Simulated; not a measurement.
# SbSeBr3: from a guess to a relaxed structure, part 2 of 3

Where does this trial cell of SbSeBr3 go when cell and atoms are let free?

DFT PBE, scalar-relativistic, plane waves, PAW. Earlier steps stand in the parts before.

### 4 Final relaxation

The end of the coarse run is made exact in the group found at a tolerance of 0.06 Å and reduced to its primitive cell.

input.yaml

```yaml
crystal:
  lattice:
    - [-3.0155742631, 3.0155742631, 4.2632943953]
    - [3.0155742631, -3.0155742631, 4.2632943953]
    - [3.0155742631, 3.0155742631, -4.2632943953]
  atoms:
    - { symbol: Sb, position: [0.75, 0.25, 0.5] }
    - { symbol: Se, position: [0.0, 0.0, 0.0] }
    - { symbol: Br, position: [0.25, 0.75, 0.5] }
    - { symbol: Br, position: [0.301993051, 0.301993051, 0.0] }
    - { symbol: Br, position: [0.698006949, 0.698006949, 0.0] }
basis:
  ecutwfc: 420
kpoints:
  mp_grid: { grid: [10, 10, 10] }
hamiltonian:
  xc: pbe
scf:
  occupations: { method: gaussian, width: 0.1 }
output:
  forces: true
  stress: true
  eigenvalues: true
  write_density: true
  write_potential: true
  elf: true
  volumetric_format: npy
relax:
  adjacent_minimum: "off"
  f_tol: 0.01
  max_steps: 80
  cell: { stress_tol: 0.05 }
```

Started as:

```bash
dft run input.yaml --threads 1 --pin off --max-ram 2560MiB --backend cpu --events-out ev --progress --plain --runs-dir out
```

Output:

```text
Warning: RAYON_NUM_THREADS=1 ignored (pool sized by the plan → 1); use --threads N
Engine: dft, aarch64-unknown-linux-gnu
Pseudopotentials: kind: paw
Pseudopotential: Sb, paw, valence charge 15, recommended cutoff 420 eV (normal), Sb.paw
Pseudopotential: Se, paw, valence charge 16, recommended cutoff 420 eV (normal), Se.paw
Pseudopotential: Br, paw, valence charge 7, recommended cutoff 420 eV (normal), Br.paw
Functional definition: PBE
  parameter kappa = 0.804
  parameter beta = 0.06672455060314922
  exchange = pbe_x(kappa = kappa, mu = beta*pi^2/3)
  correlation = pbe_c(beta = beta)
Crystal: 5 atoms, lattice volume = 155.076 Å³
Basis set: ecut = 420 eV, 3071 PW (Γ), exchange–correlation on 90×90×90 points (8 copies of the dense FFT grid, shifted against one another)
Bands: 32, of which v1, the nominal top of the filled ones, is band 26 counted from 1 (25 counted from 0)
Symmetry: 8 space group operations
Space group: I-4m2 (ITA 119), of the structure as read, at distance tolerance 5.4e-5 Å
k-points: 102 of 1000 (time reversal used)
Non-local potential: Sb, projectors of the file, l = 0: 2, l = 1: 2, l = 2: 2, l = 3: 2
Non-local potential: Se, projectors of the file, l = 0: 2, l = 1: 2, l = 2: 3, l = 3: 1
Non-local potential: Br, projectors of the file, l = 0: 2, l = 1: 2, l = 2: 2
PAW form: soft (Blöchl's): semilocal exchange-correlation on the pseudo side does not see the compensation charge
PAW one-centre angular grid: Sb, 590 points (default); XC on 64 Gauss nodes
PAW one-centre angular grid: Se, 590 points (default); XC on 64 Gauss nodes
PAW one-centre angular grid: Br, 110 points (default); XC on 64 Gauss nodes
Initial density: superposition of atomic densities (neutral atoms: chi_scale 0, normalization atom), corrected by the library's trained network
Initial wavefunctions: pseudopotential atomic-orbital guess
Functional: x = pbe(κ = 0.804, μ = 0.2195149727645171), c = pbe(β = 0.06672455060314922)
SCF iter   1: F=—  HF=-20301.107259 eV  |F-HF|=—  |Δ(HF+E_count)|=         —  Δρ=5.45e-3  dr2=9.13e-2  ethr=1.77e-3  ⟨swp⟩=8.8  Hψ=16279  notcnv=0
preconditioner: auto → LDOS  [metal: Δε(μ)=0.002 eV  Ē_g=8.892 eV  σ=0.100 eV  W_gap=0.01  n_scr=26 (ndim 8)  ℏωp=16.9 eV  f_vac=0.036  D(μ)=6.23/eV (n_scr^D=58)  β→1.0]
SCF iter   2: F=—  HF=-20301.096704 eV  |F-HF|=—  |Δ(HF+E_count)|=   1.06e-2  Δρ=1.75e-3  dr2=1.28e-2  ethr=1.76e-4  ⟨swp⟩=1.7  Hψ=4540  notcnv=0  defer=4
SCF iter   3: F=—  HF=-20301.096289 eV  |F-HF|=—  |Δ(HF+E_count)|=   4.15e-4  Δρ=7.19e-4  dr2=1.45e-3  ethr=2.46e-5  ⟨swp⟩=2.0  Hψ=3753  notcnv=0  defer=4
SCF iter   4: F=—  HF=-20301.096095 eV  |F-HF|=—  |Δ(HF+E_count)|=   1.94e-4  Δρ=2.75e-4  dr2=2.12e-4  ethr=2.79e-6  ⟨swp⟩=2.0  Hψ=4812  notcnv=0  defer=4
SCF iter   5: F=—  HF=-20301.096073 eV  |F-HF|=—  |Δ(HF+E_count)|=   2.21e-5  Δρ=1.77e-4  dr2=1.18e-4  ethr=4.08e-7  ⟨swp⟩=2.1  Hψ=4985  notcnv=0  defer=4
SCF iter   6: F=—  HF=-20301.096056 eV  |F-HF|=—  |Δ(HF+E_count)|=   1.72e-5  Δρ=1.00e-4  dr2=3.52e-5  ethr=2.27e-7  ⟨swp⟩=1.1  Hψ=3251  notcnv=0  defer=4
SCF iter   7: F=—  HF=-20301.096116 eV  |F-HF|=—  |Δ(HF+E_count)|=   6.04e-5  Δρ=3.74e-5  dr2=4.03e-6  ethr=6.78e-8  ⟨swp⟩=2.0  Hψ=4043  notcnv=0  defer=4
SCF iter   8: F=—  HF=-20301.096115 eV  |F-HF|=—  |Δ(HF+E_count)|=   8.95e-7  Δρ=9.99e-6  dr2=3.10e-7  ethr=7.74e-9  ⟨swp⟩=2.0  Hψ=4494  notcnv=0  defer=4
SCF iter   9: F=-20301.096115 eV  HF=-20301.096115 eV  |F-HF|=9.68e-10  |Δ(HF+E_count)|=   1.28e-8  Δρ=2.32e-6  dr2=1.33e-8  ethr=1.92e-10  ⟨swp⟩=15.4  Hψ=25157  notcnv=0
SCF 1 converged in 9 iterations: F = -20301.096115 eV  dr2 = 1.33e-8
relax step   1: F+E_penalty+E_count = -20301.09611515 eV  Δ(F+E_penalty+E_count) = +0.000e0 eV  max|allowed force component| = 1.519e-1 eV/Å  Δτ_max = 0.0000 Å  P = +0.448 GPa  Ω = 155.076 Å³  (9 SCF iters, dr2 threshold 1.00e-7 eV, accepted)
Crystal: 5 atoms, lattice volume = 155.792 Å³
Basis set: ecut = 420 eV, 3079 PW (Γ), exchange–correlation on 90×90×90 points (8 copies of the dense FFT grid, shifted against one another)
Initial density: handed on by an earlier stage of this run
Initial wavefunctions: those handed on with the density
iter 1 solved again at ethr=3.71e-5 eV; its pass at ethr=3.10e-3 eV (dr2=1.93e-2 eV) is discarded
SCF iter   1: F=—  HF=-20301.101551 eV  |F-HF|=—  |Δ(HF+E_count)|=         —  Δρ=1.88e-3  dr2=1.87e-2  ethr=3.71e-5  ⟨swp⟩=2.8  Hψ=16452  notcnv=0
preconditioner: auto → LDOS  [metal: Δε(μ)=0.001 eV  Ē_g=8.861 eV  σ=0.100 eV  W_gap=0.00  n_scr=26 (ndim 8)  ℏωp=16.8 eV  f_vac=0.030  D(μ)=7.31/eV (n_scr^D=58)  β→1.0]
SCF iter   2: F=—  HF=-20301.100029 eV  |F-HF|=—  |Δ(HF+E_count)|=   1.52e-3  Δρ=4.30e-4  dr2=7.99e-4  ethr=3.60e-5  ⟨swp⟩=1.0  Hψ=3264  notcnv=0
SCF iter   3: F=—  HF=-20301.099998 eV  |F-HF|=—  |Δ(HF+E_count)|=   3.11e-5  Δρ=2.14e-4  dr2=1.34e-4  ethr=1.54e-6  ⟨swp⟩=2.0  Hψ=5811  notcnv=0
SCF iter   4: F=—  HF=-20301.100018 eV  |F-HF|=—  |Δ(HF+E_count)|=   2.01e-5  Δρ=5.92e-5  dr2=8.45e-6  ethr=2.57e-7  ⟨swp⟩=2.0  Hψ=5921  notcnv=0
SCF iter   5: F=-20301.100020 eV  HF=-20301.100020 eV  |F-HF|=9.88e-8  |Δ(HF+E_count)|=   1.84e-6  Δρ=1.47e-5  dr2=4.27e-7  ethr=9.62e-10  ⟨swp⟩=11.4  Hψ=28953  notcnv=0
SCF 2 converged in 5 iterations: F = -20301.100020 eV  dr2 = 4.27e-7
relax step   2: F+E_penalty+E_count = -20301.10002029 eV  Δ(F+E_penalty+E_count) = -3.905e-3 eV  max|allowed force component| = 4.162e-2 eV/Å  Δτ_max = 0.0292 Å  P = -0.036 GPa  Ω = 155.792 Å³  energy of the carried Pulay correction = -6.198e-5 eV  (5 SCF iters, dr2 threshold 5.00e-7 eV, accepted)
Crystal: 5 atoms, lattice volume = 155.985 Å³
iter 1 solved again at ethr=1.05e-7 eV; its pass at ethr=3.10e-3 eV (dr2=5.48e-5 eV) is discarded
SCF iter   1: F=—  HF=-20301.100276 eV  |F-HF|=—  |Δ(HF+E_count)|=         —  Δρ=1.60e-4  dr2=5.43e-5  ethr=1.05e-7  ⟨swp⟩=3.0  Hψ=17071  notcnv=0
preconditioner: auto → LDOS  [metal: Δε(μ)=0.001 eV  Ē_g=8.852 eV  σ=0.100 eV  W_gap=0.01  n_scr=26 (ndim 8)  ℏωp=16.8 eV  f_vac=0.032  D(μ)=7.24/eV (n_scr^D=58)  β→1.0]
SCF iter   2: F=—  HF=-20301.100270 eV  |F-HF|=—  |Δ(HF+E_count)|=   6.35e-6  Δρ=6.08e-5  dr2=1.22e-5  ethr=1.04e-7  ⟨swp⟩=2.0  Hψ=4533  notcnv=0
SCF iter   3: F=—  HF=-20301.100268 eV  |F-HF|=—  |Δ(HF+E_count)|=   1.41e-6  Δρ=2.67e-5  dr2=2.71e-6  ethr=2.35e-8  ⟨swp⟩=2.0  Hψ=4718  notcnv=0
SCF iter   4: F=—  HF=-20301.100268 eV  |F-HF|=—  |Δ(HF+E_count)|=   5.12e-7  Δρ=1.48e-5  dr2=8.95e-7  ethr=5.22e-9  ⟨swp⟩=2.0  Hψ=3886  notcnv=0
SCF iter   5: F=—  HF=-20301.100268 eV  |F-HF|=—  |Δ(HF+E_count)|=   1.25e-7  Δρ=8.59e-6  dr2=2.73e-7  ethr=1.72e-9  ⟨swp⟩=1.0  Hψ=3264  notcnv=0
SCF iter   6: F=-20301.100268 eV  HF=-20301.100268 eV  |F-HF|=1.96e-8  |Δ(HF+E_count)|=   5.56e-8  Δρ=2.71e-6  dr2=2.42e-8  ethr=2.08e-10  ⟨swp⟩=10.6  Hψ=23881  notcnv=0
SCF 3 converged in 6 iterations: F = -20301.100268 eV  dr2 = 2.42e-8
relax step   3: F+E_penalty+E_count = -20301.10026766 eV  Δ(F+E_penalty+E_count) = -2.474e-4 eV  max|allowed force component| = 1.118e-3 eV/Å  Δτ_max = 0.0065 Å  P = -0.002 GPa  Ω = 155.985 Å³  energy of the carried Pulay correction = -7.860e-5 eV  (6 SCF iters, dr2 threshold 1.08e-7 eV, accepted)
Initial wavefunctions: pseudopotential atomic-orbital guess (no wavefunctions were taken with the density)
iter 1 solved again at ethr=2.08e-7 eV; its pass at ethr=3.10e-3 eV (dr2=1.08e-4 eV) is discarded
SCF iter   1: F=—  HF=-20301.100170 eV  |F-HF|=—  |Δ(HF+E_count)|=         —  Δρ=4.68e-5  dr2=9.51e-8  ethr=2.08e-7  ⟨swp⟩=4.2  Hψ=26630  notcnv=0
preconditioner: auto → LDOS  [metal: Δε(μ)=0.001 eV  Ē_g=8.852 eV  σ=0.100 eV  W_gap=0.00  n_scr=26 (ndim 8)  ℏωp=16.8 eV  f_vac=0.032  D(μ)=7.25/eV (n_scr^D=58)  β→1.0]
SCF iter   2: F=—  HF=-20301.100340 eV  |F-HF|=—  |Δ(HF+E_count)|=   1.70e-4  Δρ=2.16e-6  dr2=1.29e-8  ethr=1.83e-10  ⟨swp⟩=2.8  Hψ=6714  notcnv=0
SCF iter   3: F=—  HF=-20301.100340 eV  |F-HF|=—  |Δ(HF+E_count)|=   2.51e-9  Δρ=1.43e-6  dr2=7.41e-9  ethr=2.49e-11  ⟨swp⟩=2.0  Hψ=5823  notcnv=0
SCF iter   4: F=—  HF=-20301.100340 eV  |F-HF|=—  |Δ(HF+E_count)|=   4.49e-9  Δρ=1.05e-6  dr2=3.40e-9  ethr=1.42e-11  ⟨swp⟩=2.0  Hψ=5725  notcnv=0
SCF iter   5: F=—  HF=-20301.100340 eV  |F-HF|=—  |Δ(HF+E_count)|=   4.33e-9  Δρ=7.40e-7  dr2=1.44e-9  ethr=6.53e-12  ⟨swp⟩=1.0  Hψ=3264  notcnv=0
SCF iter   6: F=—  HF=-20301.100340 eV  |F-HF|=—  |Δ(HF+E_count)|=   6.69e-9  Δρ=1.89e-7  dr2=1.09e-10  ethr=2.77e-12  ⟨swp⟩=2.1  Hψ=3992  notcnv=0
SCF iter   7: F=-20301.100340 eV  HF=-20301.100340 eV  |F-HF|=3.64e-12  |Δ(HF+E_count)|=  1.16e-10  Δρ=6.01e-8  dr2=1.38e-11  ethr=1.00e-12  ⟨swp⟩=8.4  Hψ=17626  notcnv=0
SCF 4 converged in 7 iterations: F = -20301.100340 eV  dr2 = 1.38e-11
relax step   4: F+E_penalty+E_count = -20301.10033999 eV  Δ(F+E_penalty+E_count) = -7.233e-5 eV  max|allowed force component| = 1.126e-3 eV/Å  Δτ_max = 0.0000 Å  P = -0.003 GPa  Ω = 155.985 Å³  stress off target by 7.57e-3 GPa  SCF on the basis re-selected at this cell (its energy is not comparable with the rows above)  (7 SCF iters)
basis re-selected at this cell: Δ(F+E_penalty+E_count) = -7.233e-5 eV, ΔP = -0.001 GPa vs the last step (what re-selecting the basis moved, of the pressure what is left beyond the Pulay correction that the steps carried, after the strain that the cell walked since its last selection, with what the two solves' SCF thresholds leave and, on support functions, any second-order correction that the steps lacked; it is no measure of the basis error at this ecutwfc). This SCF's stress stands 7.57e-3 GPa from its target on what of the cell is left free (relax.cell.stress_tol is 5.00e-2 GPa) and its largest allowed force component is 1.13e-3 eV/Å (relax.f_tol is 1.00e-2 eV/Å): within both
SCF converged after 7 iterations
Free energy (F): -20301.100340 eV
Harris-Foulkes:  -20301.100340 eV  (|F-HF|=3.64e-12)
Internal energy: -20301.064104 eV  (E = F + TS)
E sigma→0 (E₀):  -20301.082222 eV
Entropy (-TS):   -0.036236 eV (-7.247 meV/atom)
Fermi energy:    5.034303 eV
--- Per-component energies (eV) ---
  E_band       = -710.625136
  E_kinetic    = 715.958345
  E_local      = -5442.393387  (includes V_loc(G=0)·N_el)
  E_nonlocal   = -22.764495
  E_hartree    = 2421.763809
  E_xc         = -1028.974686
  E_vxc        = -495.826063  (∫ρ·V_xc dr)
  E_paw        = -13226.138143  (= ΣΔE_a)
  E_vpaw       = -309.126496  (= ΣTr[D̂ρ^β])
  E_aug_tail   = -0.000576  (compensation charges beyond the density's cutoff)
  E_ewald      = -3718.514970
  E_smearing   = -0.036236  (= −TS)
  E_closure    = 0.000000  (closes the sum)
  Σ components = -20301.100340   (vs F -20301.100340, Δ=0.00e0)
--- Forces (eV/Å), atoms counted from 1 ---
  atom   1  Sb     0.00000000     0.00000000     0.00000000
  atom   2  Se    -0.00000000     0.00000000     0.00000000
  atom   3  Br    -0.00000000     0.00000000     0.00000000
  atom   4  Br     0.00000000     0.00000000    -0.00112576
  atom   5  Br    -0.00000000     0.00000000     0.00112576
  max |Σ_I F_I| component: 4.16e-17 eV/Å
--- Stress (GPa, compression-positive) ---
       -0.000285       0.000000      -0.000000
        0.000000      -0.000285       0.000000
       -0.000000       0.000000      -0.007567
  P = ⅓ Tr σ = -0.0027 GPa (-0.027 kbar)
--- Band table (eV; the first three rows and the last of 102) ---
  k-point 0: bands = ["-43.0210", "-42.9191", "-42.9191", "-42.6119", "-42.6110", "-24.8265", "-24.8262", "-24.8216", "-24.8203", "-24.8203", "-11.2234", "-10.4588", "-8.6771", "-7.0692", "-3.6497", "-0.1554", "-0.1554", "-0.0705", "0.6853", "0.6853", "1.3933", "3.0991", "3.5579", "3.5579", "5.1261", "5.2249", "5.2249", "7.4722", "7.5051", "7.5051", "9.2639", "10.7417"]
  k-point 1: bands = ["-43.0210", "-42.9191", "-42.9191", "-42.6119", "-42.6110", "-24.8265", "-24.8262", "-24.8215", "-24.8203", "-24.8203", "-11.2004", "-10.4687", "-8.7042", "-7.0737", "-3.7572", "-0.1472", "0.0342", "0.0528", "0.7430", "0.7465", "1.4017", "2.8389", "3.6177", "3.8071", "5.0241", "5.0248", "5.1939", "7.2350", "7.2570", "7.4647", "9.5181", "10.7901"]
  k-point 2: bands = ["-43.0210", "-42.9191", "-42.9191", "-42.6119", "-42.6110", "-24.8265", "-24.8261", "-24.8215", "-24.8203", "-24.8203", "-11.1375", "-10.4945", "-8.7772", "-7.0852", "-4.0087", "-0.0945", "0.3700", "0.5205", "0.9125", "0.9383", "1.4342", "2.4937", "3.7707", "4.0487", "4.5148", "4.6538", "5.2809", "6.5742", "6.6534", "7.4442", "10.1901", "10.7303"]
  k-point 101: bands = ["-43.0210", "-42.9191", "-42.9191", "-42.6119", "-42.6110", "-24.8265", "-24.8262", "-24.8216", "-24.8203", "-24.8203", "-10.8464", "-10.8401", "-8.6628", "-7.1871", "-3.6673", "-0.5925", "-0.5925", "0.2623", "1.0264", "1.0264", "1.3128", "3.2307", "4.1177", "4.1177", "5.0089", "5.2296", "5.2296", "7.3295", "7.5452", "7.5452", "10.2238", "11.5671"]
--- Relaxed structure (3 steps of the walk, 3 accepted, 1 SCFs on fresh bases) ---
  F+E_penalty+E_count = -20301.10033999 eV   max|allowed force component| = 1.126e-3 eV/Å   (the final SCF, on the basis selected at the relaxed cell)
  cell:  # Å, volume = 155.9847 Å³
    - [-3.0263261677578726, 3.0263261677578726, 4.257850611713408]
    - [3.0263261677578726, -3.0263261677578726, 4.257850611713408]
    - [3.0263261677578726, 3.0263261677578726, -4.257850611713408]
  atoms:
    - { symbol: Sb, position: [0.7500000000000001, 0.24999999999999997, 0.5000000000000001] }
    - { symbol: Se, position: [1.0172435416899811e-19, 1.0172435416899782e-19, -2.957799170820024e-34] }
    - { symbol: Br, position: [0.24999999999999997, 0.7500000000000001, 0.5000000000000001] }
    - { symbol: Br, position: [0.30466214623832466, 0.30466214623832466, 1.8876334169131575e-34] }
    - { symbol: Br, position: [0.6953378537616755, 0.6953378537616755, 7.574913566076073e-35] }
```

It took 3.1 min on 1 thread of Arm Neoverse V2, shared host; peak memory 0.69 GiB.

Relaxation path:

| step | energy from step 1 (eV/cell) | largest force component (eV/Å) | pressure (GPa) | volume (Å³) |
| --- | --- | --- | --- | --- |
| 1 | 0.0000 | 0.1519 | 0.45 | 155.08 |
| 2 | -0.0039 | 0.0416 | -0.04 | 155.79 |
| 3 | -0.0042 | 0.0011 | 0.00 | 155.98 |
| 4 | -0.0042 | 0.0011 | 0.00 | 155.98 |

Step 1 is the start. Step 4 repeats the geometry before it on a plane-wave basis chosen anew for that cell, so its energy need not be comparable with the rows above.

Lengths and angles in the start's conventional setting:

|  | before | after | change |
| --- | --- | --- | --- |
| a (Å) | 6.031 | 6.053 | +0.4 % |
| b (Å) | 6.031 | 6.053 | +0.4 % |
| c (Å) | 8.527 | 8.516 | -0.1 % |
| volume (Å³/atom) | 31.02 | 31.20 | +0.6 % |
| shortest distance (Å) | 2.575 | 2.594 | +0.8 % |
| space group (0.01 Å) | I-4m2 | I-4m2 | same |

The run keeps the 8 symmetry operations of the start, so it could not have lowered the symmetry.

The maps below are laid out on this run's own conventional cell (a, b, c = 6.053, 6.053, 8.516 Å).

Density in a lattice plane of the grid's cell (edges 6.05 and 8.52 Å, at 0.000 of the third edge), which holds Sb and Se and Br.

Values in e/Å³, 12 rows by 8 columns:
```
 1.76  0.45  0.09  0.09  0.13  0.09  0.09  0.45
 0.50  0.23  0.10  0.45  2.02  0.45  0.10  0.22
 0.95  0.79  0.20  1.37 22.89  1.37  0.20  0.79
 0.41  0.97  0.17  0.45  2.02  0.45  0.17  0.97
 0.65  0.27  0.05  0.08  0.13  0.08  0.05  0.27
 0.09  0.05  0.02  0.02  0.03  0.02  0.02  0.05
 0.65  0.27  0.04  0.08  0.15  0.08  0.04  0.27
 0.41  1.00  0.14  0.52  1.12  0.52  0.14  1.00
 0.95  0.80  0.17  1.03  0.07  1.03  0.17  0.80
 0.50  0.21  0.08  0.52  1.12  0.53  0.08  0.21
 1.76  0.42  0.07  0.08  0.15  0.08  0.07  0.42
45.38  1.28  0.11  0.03  0.03  0.03  0.11  1.28
```
Columns run along the first of these edges and rows up along the second, over one cell in 8 and 12 even steps from the bottom left corner. Atoms in the plane (fractional): Sb at (0.50, 0.75), Se at (0.00, 0.00), Br at (0.50, 0.25), Br at (0.00, 0.30), Br at (0.00, 0.70).

ELF in the same plane.

Ten even steps from '0' (0.00) to '9' (0.90):
```
368973122322137986
556532355555323565
543212444344421234
987423431013432478
269743420002434796
008854431013445880
149853444344435894
999731355555313799
664200012321000246
000000000000000000
664200012221000246
999720268886202799
159931699999613995
018932895259823981
269723870007832796
997413896269831479
543101699999610134
555410268886201455
368861012221016886
159984100000148995
```
Columns run along the first of these edges and rows up along the second, over one cell in 18 and 20 even steps from the bottom left corner. Atoms in the plane (fractional): Sb at (0.50, 0.75), Se at (0.00, 0.00), Br at (0.50, 0.25), Br at (0.00, 0.30), Br at (0.00, 0.70).

Both are smooth fields of the valence electrons: close to the nuclei they are not physical.

Maxima of ELF outside the ion cores: 0.91 in the shell around Br, 0.8 Å from Br; 0.87 beside Se, off the lines to its neighbours, 0.8 Å from Se; 0.56 beside Sb, off the lines to its neighbours, 1.4 Å from Sb.

[end of part 2 of 3]
